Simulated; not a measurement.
This script makes vertical energies of changing the electron count of CH₅OSbTe, SMILES [CH3][Sb]([OH])[TeH] with the program, Python API.

Contents of `ch5osbte.xyz`:
```text
9

C    -0.11360    0.84230   -1.07210
Sb    0.01830   -1.23170   -0.67380
O     1.57430   -0.91400    0.53320
Te   -1.69540   -1.05090    1.45360
H    -1.15380    1.08310   -1.55090
H    -0.05880    1.47810   -0.14230
H     0.66070    1.19750   -1.78840
H     1.72820   -1.73730    1.06000
H    -0.87140    0.28660    2.16360
```

Script `ch5osbte_ip.py`:
```python
"""Vertical ionisation energy and electron affinity of CH5OSbTe."""

import dft as az


def energy_of(molecule, charge=0, unpaired=0):
    calc = molecule.calculation().basis(gaussian="def2-SVPD").functional("R2SCAN0")
    if charge:
        calc = calc.charge(charge)
    if unpaired:
        calc = calc.spin("collinear", total=unpaired)
    report = calc.run().report
    if report["published_state_doubts"]:
        print("  doubts:", report["published_state_doubts"])
    return report["free_energy_ev"]


def main() -> None:
    ch5osbte = az.Crystal.molecule_from_extxyz("ch5osbte.xyz")

    # delta-SCF style differences, no relaxation
    parent = energy_of(ch5osbte, 0, 0)
    cation = energy_of(ch5osbte, 1, 1)
    print(f"E(N)   = {parent:.5f} eV")
    print(f"E(N-1) = {cation:.5f} eV  (1 unpaired)")
    print(f"vertical ionisation energy {cation - parent:.3f} eV")
    anion = energy_of(ch5osbte, -1, 1)
    print(f"E(N+1) = {anion:.5f} eV  (1 unpaired)")
    print(f"vertical electron affinity {parent - anion:.3f} eV" + ("" if anion < parent else " (unbound in this basis)"))
    print(f"fundamental gap IP - EA = {cation + anion - 2 * parent:.3f} eV")


if __name__ == "__main__":
    main()
```

What does it cost to change the electron count at this fixed geometry?

At this unrelaxed geometry removing an electron costs 8.24 eV and adding one releases 0.03 eV.

The output:

```console
$ python ch5osbte_ip.py
E(N)   = -16996.39240 eV
E(N-1) = -16988.15466 eV  (1 unpaired)
vertical ionisation energy 8.238 eV
E(N+1) = -16996.42095 eV  (1 unpaired)
vertical electron affinity 0.029 eV
fundamental gap IP - EA = 8.209 eV
```

Reading the output:
- These settings explore the input space; basis and method may be short of convergence.
- The geometry is a force-field or estimated start, not a minimum of this method, and the basis set is short of its limit. All parts are taken at fixed geometry, without zero-point energy. At an unrelaxed start these energies can be a whole eV from those at the minimum, and a small affinity can change sign.
- def2 sets replace the cores of elements past krypton by effective core potentials.
- Hardware and time: 98 s on 1 thread of Intel(R) Xeon(R) Platinum 8375C CPU @ 2.90GHz (Ice Lake), on a shared host, peak memory 0.67 GiB.

(Lines on the test bed's own set-up are left out of the output.)
